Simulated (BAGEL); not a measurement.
**C2H3ClSi (SMILES ClC1=C[SiH2]1), step by step**

Wanted: the energy (HF/def2-SVP), then a single-point energy (NEVPT2(2,2)/def2-SVP), then the energy (CASPT2(2,2)/def2-SVP) of C2H3ClSi. 

The results are computed with BAGEL 1.2.2.

1 further run of the same task is left out (set aside as unsound or not needed).

### 1 The molecule

C2H3ClSi: 7 atoms, total charge 0, spin state singlet. As SMILES, `ClC1=C[SiH2]1`. The Cl1–C2 distance was set to 3.230 Å, away from the relaxed value. At this shape a bond of the SMILES string is far longer than usual.

Bond lengths: C2–C3 1.327 Å, C2–Si4 1.804 Å, C3–Si4 1.819 Å, C3–H5 1.082 Å, Si4–H6 1.482 Å, Si4–H7 1.482 Å. Angles: C2–C3–Si4 67.9°, C3–C2–Si4 69.2°, C2–Si4–C3 43.0°, C2–C3–H5 137.0°, Si4–C3–H5 155.1°, C2–Si4–H6 121.6°, C2–Si4–H7 121.6°, C3–Si4–H6 121.6°, C3–Si4–H7 121.6°, H6–Si4–H7 111.4°.

### 2 A single-point energy at HF/def2-SVP (density fitting with svp-jkfit) (run 1)

Contents of calc.json:

```json
{ "bagel" : [

{
  "title" : "molecule",
  "basis" : "svp",
  "df_basis" : "svp-jkfit",
  "angstrom" : false,
  "geometry" : [
    { "atom" : "Cl", "xyz" : [    -3.58908502,    -6.83953679,     1.19990806 ] },
    { "atom" : "C", "xyz" : [    -0.67652195,    -1.54938645,     0.30840330 ] },
    { "atom" : "C", "xyz" : [     1.58132282,    -0.62360962,     0.88193518 ] },
    { "atom" : "Si", "xyz" : [    -0.35130009,     1.64708529,    -0.82940080 ] },
    { "atom" : "H", "xyz" : [     3.26450188,    -1.27329746,     1.84361681 ] },
    { "atom" : "H", "xyz" : [    -1.58321255,     3.80080615,     0.47016386 ] },
    { "atom" : "H", "xyz" : [     0.09032891,     2.20379861,    -3.53870114 ] }
  ]
},

{
  "title" : "hf"
},

{
  "title" : "print",
  "file" : "orbitals.molden",
  "orbitals" : true
}

]}
```

Command:

```
$ BAGEL_NUM_THREADS=1 BAGEL calc.json > calc.out
```

The log of the run:

```text
* using 1 threads per process

  ===============================================================
  ===============================================================

  *** Geometry ***

  { "atom" : "Cl", "xyz" : [     -3.589085,     -6.839537,      1.199908 ] },
  { "atom" : "C", "xyz" : [     -0.676522,     -1.549386,      0.308403 ] },
  { "atom" : "C", "xyz" : [      1.581323,     -0.623610,      0.881935 ] },
  { "atom" : "Si", "xyz" : [     -0.351300,      1.647085,     -0.829401 ] },
  { "atom" : "H", "xyz" : [      3.264502,     -1.273297,      1.843617 ] },
  { "atom" : "H", "xyz" : [     -1.583213,      3.800806,      0.470164 ] },
  { "atom" : "H", "xyz" : [      0.090329,      2.203799,     -3.538701 ] },

  Number of auxiliary basis functions:      460

  Since a DF basis is specified, we compute 2- and 3-index integrals:
    o Being stored without compression. Storage requirement is 0.023 GB

  Number of basis functions:       79
  Number of electrons      :       46

    * METHOD: MOLECULE                             0.19

  *** RHF ***

  === Nuclear Repulsion ===
   145.2424100869

      * DIIS with orbital gradients will be used.

  === RHF iteration (svp) ===
      0       -825.20340408          0.01189590           0.06
      1       -825.24664867          0.01072295           0.06
      2       -825.35184112          0.00316763           0.06
      3       -825.36172143          0.00125255           0.06
      4       -825.36342506          0.00053272           0.06
      5       -825.36382388          0.00033108           0.06
      6       -825.36393752          0.00015770           0.06
      7       -825.36397701          0.00004403           0.06
      8       -825.36398045          0.00001318           0.06
      9       -825.36398065          0.00000571           0.06
     10       -825.36398070          0.00000201           0.06
     11       -825.36398070          0.00000075           0.06
     12       -825.36398071          0.00000023           0.06
     13       -825.36398071          0.00000012           0.05
     14       -825.36398071          0.00000006           0.05
     15       -825.36398071          0.00000002           0.05
     16       -825.36398071          0.00000001           0.05
     17       -825.36398071          0.00000001           0.05
    * SCF iteration converged.

    * Permanent dipole moment:
           (   -2.037303,    -3.610914,     0.588006) a.u.

    * METHOD: HF                                   1.19

    * METHOD: PRINT                                0.02

  ===============================================================
```

Wall time 1.5 s (1 thread of Arm Neoverse V1, shared host); peak memory 0.14 GiB.

### 3 The energy at NEVPT2(2,2)/def2-SVP (density fitting with svp-jkfit) (run 2)

Contents of nevpt2.json:

```json
{ "bagel" : [

{
  "title" : "molecule",
  "basis" : "svp",
  "df_basis" : "svp-jkfit",
  "angstrom" : "false",
  "geometry" : [
    { "atom" : "Cl", "xyz" : [    -3.58908502,    -6.83953679,     1.19990806 ] },
    { "atom" : "C", "xyz" : [    -0.67652195,    -1.54938645,     0.30840330 ] },
    { "atom" : "C", "xyz" : [     1.58132282,    -0.62360962,     0.88193518 ] },
    { "atom" : "Si", "xyz" : [    -0.35130009,     1.64708529,    -0.82940080 ] },
    { "atom" : "H", "xyz" : [     3.26450188,    -1.27329746,     1.84361681 ] },
    { "atom" : "H", "xyz" : [    -1.58321255,     3.80080615,     0.47016386 ] },
    { "atom" : "H", "xyz" : [     0.09032891,     2.20379861,    -3.53870114 ] }
  ]
},

{
  "title" : "hf"
},

{
  "title" : "nevpt2",
  "nstate" : 1,
  "nact" : 2,
  "nclosed" : 22,
  "active" : [23, 24],
  "maxiter" : 200,
  "natocc" : "true",
  "ncore" : 12
},

{
  "title" : "print",
  "file" : "orbitals.molden",
  "orbitals" : "true"
}

]}
```

Command:

```
$ BAGEL_NUM_THREADS=1 BAGEL nevpt2.json > nevpt2.out
```

The log of the run:

```text
* using 1 threads per process

  ===============================================================
  ===============================================================

  *** Geometry ***

  { "atom" : "Cl", "xyz" : [     -3.589085,     -6.839537,      1.199908 ] },
  { "atom" : "C", "xyz" : [     -0.676522,     -1.549386,      0.308403 ] },
  { "atom" : "C", "xyz" : [      1.581323,     -0.623610,      0.881935 ] },
  { "atom" : "Si", "xyz" : [     -0.351300,      1.647085,     -0.829401 ] },
  { "atom" : "H", "xyz" : [      3.264502,     -1.273297,      1.843617 ] },
  { "atom" : "H", "xyz" : [     -1.583213,      3.800806,      0.470164 ] },
  { "atom" : "H", "xyz" : [      0.090329,      2.203799,     -3.538701 ] },

  Number of auxiliary basis functions:      460

  Since a DF basis is specified, we compute 2- and 3-index integrals:
    o Being stored without compression. Storage requirement is 0.023 GB

  Number of basis functions:       79
  Number of electrons      :       46

    * METHOD: MOLECULE                             0.19

  *** RHF ***

  === Nuclear Repulsion ===
   145.2424100869

      * DIIS with orbital gradients will be used.

  === RHF iteration (svp) ===
      0       -825.20340408          0.01189590           0.06
      1       -825.24664867          0.01072295           0.05
      2       -825.35184112          0.00316763           0.05
      3       -825.36172143          0.00125255           0.05
      4       -825.36342506          0.00053272           0.05
      5       -825.36382388          0.00033108           0.05
      6       -825.36393752          0.00015770           0.06
      7       -825.36397701          0.00004403           0.05
      8       -825.36398045          0.00001318           0.06
      9       -825.36398065          0.00000571           0.05
     10       -825.36398070          0.00000201           0.06
     11       -825.36398070          0.00000075           0.06
     12       -825.36398071          0.00000023           0.06
     13       -825.36398071          0.00000012           0.05
     14       -825.36398071          0.00000006           0.06
     15       -825.36398071          0.00000002           0.05
     16       -825.36398071          0.00000001           0.05
     17       -825.36398071          0.00000001           0.05
    * SCF iteration converged.

    * Permanent dipole moment:
           (   -2.037303,    -3.610914,     0.588006) a.u.

    * METHOD: HF                                   1.15

    * freezing 12 orbitals
  ---------------------------
      CASSCF calculation
  ---------------------------

    ==== Active orbitals : =====
         Orbital 23
         Orbital 24
    ============================

    * nstate   :      1
    * nclosed  :     22
    * nact     :      2
    * nvirt    :     55
  === CASSCF iteration (svp) ===

    * Using the second-order algorithm

      0  0      -825.41182136     9.39e-03      0.02

      1  0      -825.43899213     1.75e-03      0.36

      2  0      -825.44086524     4.90e-04      0.39

      3  0      -825.44095275     1.27e-04      0.43

      4  0      -825.44095799     3.10e-05      0.40

      5  0      -825.44095830     7.51e-06      0.39

      6  0      -825.44095832     1.82e-06      0.39

      7  0      -825.44095832     4.41e-07      0.39

      8  0      -825.44095832     1.07e-07      0.35

      9  0      -825.44095832     2.59e-08      0.31

     10  0      -825.44095832     6.28e-09      0.29

    * Second-order optimization converged. *

     guess   0:   closed 1.                   open ..

  === FCI iteration ===

      0  0      -825.33524382     8.78e-02      0.00
      1  0      -825.42357500     3.15e-02      0.00
      2  0 *    -825.44095832     5.00e-16      0.00

     * ci vector, state   0, <S^2> = 0.0000
       2.     0.8407824464
       .2    -0.5413731410

  === DF-NEVPT2 calculation ===

    * 3-index integral transformation done
    * assembly done

      NEVPT2 correlation energy:   -0.4553243582      0.13

          (+0)     -0.3439249849
          (+0)'    -0.0195478860
          (+1)     -0.0311418782
          (+1)'    -0.0000000000
          (+2)     -0.0005389198
          (-1)     -0.0596628827
          (-1)'     0.0000000000
          (-2)     -0.0005078067

      NEVPT2 total energy:       -825.8962826745

    * METHOD: NEVPT2                               4.06

    * METHOD: PRINT                                0.02

  ===============================================================
```

It took 5.7 s on 1 thread of Arm Neoverse V1, shared host; peak memory 0.14 GiB.

### 4 The energy at CASPT2(2,2)/def2-SVP (density fitting with svp-jkfit) (run 3)

Contents of caspt2.json:

```json
{ "bagel": [

{
  "title": "molecule",
  "basis": "svp",
  "df_basis": "svp-jkfit",
  "angstrom": false,
  "geometry": [
    { "atom": "Cl", "xyz": [    -3.58908502,    -6.83953679,     1.19990806 ] },
    { "atom": "C", "xyz": [    -0.67652195,    -1.54938645,     0.30840330 ] },
    { "atom": "C", "xyz": [     1.58132282,    -0.62360962,     0.88193518 ] },
    { "atom": "Si", "xyz": [    -0.35130009,     1.64708529,    -0.82940080 ] },
    { "atom": "H", "xyz": [     3.26450188,    -1.27329746,     1.84361681 ] },
    { "atom": "H", "xyz": [    -1.58321255,     3.80080615,     0.47016386 ] },
    { "atom": "H", "xyz": [     0.09032891,     2.20379861,    -3.53870114 ] }
  ]
},

{ "title": "hf" },

{ "title": "casscf", "nstate": 1, "nact": 2, "nclosed": 22, "active": [23, 24], "maxiter": 200, "natocc": true },

{ "title": "print", "file": "orbitals.molden", "orbitals": true },

{ "title": "smith", "method": "caspt2", "ms": true, "xms": true, "sssr": true, "shift": 0.2, "shift_imag": true, "ncore": 12 }

]}
```

Command:

```
$ BAGEL_NUM_THREADS=1 BAGEL caspt2.json > caspt2.out
```

The log of the run:

```text
* using 1 threads per process

  ===============================================================
  ===============================================================

  *** Geometry ***

  { "atom" : "Cl", "xyz" : [     -3.589085,     -6.839537,      1.199908 ] },
  { "atom" : "C", "xyz" : [     -0.676522,     -1.549386,      0.308403 ] },
  { "atom" : "C", "xyz" : [      1.581323,     -0.623610,      0.881935 ] },
  { "atom" : "Si", "xyz" : [     -0.351300,      1.647085,     -0.829401 ] },
  { "atom" : "H", "xyz" : [      3.264502,     -1.273297,      1.843617 ] },
  { "atom" : "H", "xyz" : [     -1.583213,      3.800806,      0.470164 ] },
  { "atom" : "H", "xyz" : [      0.090329,      2.203799,     -3.538701 ] },

  Number of auxiliary basis functions:      460

  Since a DF basis is specified, we compute 2- and 3-index integrals:
    o Being stored without compression. Storage requirement is 0.023 GB

  Number of basis functions:       79
  Number of electrons      :       46

    * METHOD: MOLECULE                             0.19

  *** RHF ***

  === Nuclear Repulsion ===
   145.2424100869

      * DIIS with orbital gradients will be used.

  === RHF iteration (svp) ===
      0       -825.20340408          0.01189590           0.06
      1       -825.24664867          0.01072295           0.06
      2       -825.35184112          0.00316763           0.06
      3       -825.36172143          0.00125255           0.06
      4       -825.36342506          0.00053272           0.06
      5       -825.36382388          0.00033108           0.06
      6       -825.36393752          0.00015770           0.06
      7       -825.36397701          0.00004403           0.06
      8       -825.36398045          0.00001318           0.06
      9       -825.36398065          0.00000571           0.05
     10       -825.36398070          0.00000201           0.05
     11       -825.36398070          0.00000075           0.05
     12       -825.36398071          0.00000023           0.05
     13       -825.36398071          0.00000012           0.06
     14       -825.36398071          0.00000006           0.06
     15       -825.36398071          0.00000002           0.06
     16       -825.36398071          0.00000001           0.06
     17       -825.36398071          0.00000001           0.06
    * SCF iteration converged.

    * Permanent dipole moment:
           (   -2.037303,    -3.610914,     0.588006) a.u.

    * METHOD: HF                                   1.15

  ---------------------------
      CASSCF calculation
  ---------------------------

    ==== Active orbitals : =====
         Orbital 23
         Orbital 24
    ============================

    * nstate   :      1
    * nclosed  :     22
    * nact     :      2
    * nvirt    :     55
  === CASSCF iteration (svp) ===

    * Using the second-order algorithm

      0  0      -825.41182136     9.39e-03      0.02

      1  0      -825.43899213     1.75e-03      0.37

      2  0      -825.44086524     4.90e-04      0.39

      3  0      -825.44095275     1.27e-04      0.40

      4  0      -825.44095799     3.10e-05      0.39

      5  0      -825.44095830     7.51e-06      0.40

      6  0      -825.44095832     1.82e-06      0.39

      7  0      -825.44095832     4.41e-07      0.40

      8  0      -825.44095832     1.07e-07      0.35

      9  0      -825.44095832     2.59e-08      0.33

     10  0      -825.44095832     6.28e-09      0.30

    * Second-order optimization converged. *

     guess   0:   closed 1.                   open ..

  === FCI iteration ===

      0  0      -825.33524382     8.78e-02      0.00
      1  0      -825.42357500     3.15e-02      0.00
      2  0 *    -825.44095832     5.00e-16      0.00

     * ci vector, state   0, <S^2> = 0.0000
       2.     0.8407824464
       .2    -0.5413731410

    * METHOD: CASSCF                               3.86

    * METHOD: PRINT                                0.02

  === SMITH program ===

    * freezing 12 orbitals

    * Approximate memory requirement for SMITH calulation per MPI process:
      o Storage requirement for T-amplitude, lambda, and residual is 0.01 GB
      o Storage requirement for MO integrals is 0.00 GB
    * Calculating and saving rdm4f

    * Zeroth order energy : state  0       -0.4858704370

    * CASPT2 iteration is performed using orthogonal basis

      -------------------------------------------  CASPT2 iteration  ---------------------------------------------------
       #      aibj      arbs      arbi      airj      risj      airs      arst      rist         Etot      error   time
      ------------------------------------------------------------------------------------------------------------------

       0  -0.34166  -0.00065  -0.06453  -0.03455  -0.00090  -0.01928  -0.00000  -0.00000   -0.4615681  0.0007707   0.05
       1  -0.34171  -0.00065  -0.06457  -0.03462  -0.00093  -0.01943  -0.00000  -0.00000   -0.4619180  0.0001060   0.04
       2  -0.34171  -0.00065  -0.06457  -0.03462  -0.00094  -0.01943  -0.00000  -0.00000   -0.4619253  0.0000162   0.05
       3  -0.34171  -0.00065  -0.06457  -0.03462  -0.00094  -0.01943  -0.00000  -0.00000   -0.4619255  0.0000021   0.05
       4  -0.34171  -0.00065  -0.06457  -0.03462  -0.00094  -0.01943   0.00000   0.00000   -0.4619255  0.0000002   0.05

      ------------------------------------------------------------------------------------------------------------------

    * CASPT2 energy : state  0     -825.9068851037
        w/o shift correction       -825.9028838184
        reference weight              0.8382449737

    * METHOD: SMITH                                0.40

  ===============================================================
```

It took 6 s on 1 thread of Arm Neoverse V1, shared host; peak memory 0.14 GiB.

### 5 Results

| quantity | value |
| --- | --- |
| run 1, HF/def2-SVP: total energy | -825.36398 Eh |
| run 1, HF/def2-SVP: dipole moment | 10.64 D |
| run 1, HF/def2-SVP: HOMO energy | -8.38 eV |
| run 1, HF/def2-SVP: LUMO energy | -2.18 eV |
| run 1, HF/def2-SVP: HOMO–LUMO gap | 6.19 eV |
| run 2, NEVPT2(2,2)/def2-SVP: total energy | -825.89628 Eh |
| run 3, CASPT2(2,2)/def2-SVP: total energy | -825.90689 Eh |

**Reading.** One bond (run 1, HF/def2-SVP) is far stretched, which a spin-restricted single reference describes badly; a broken-symmetry solution may lie lower.
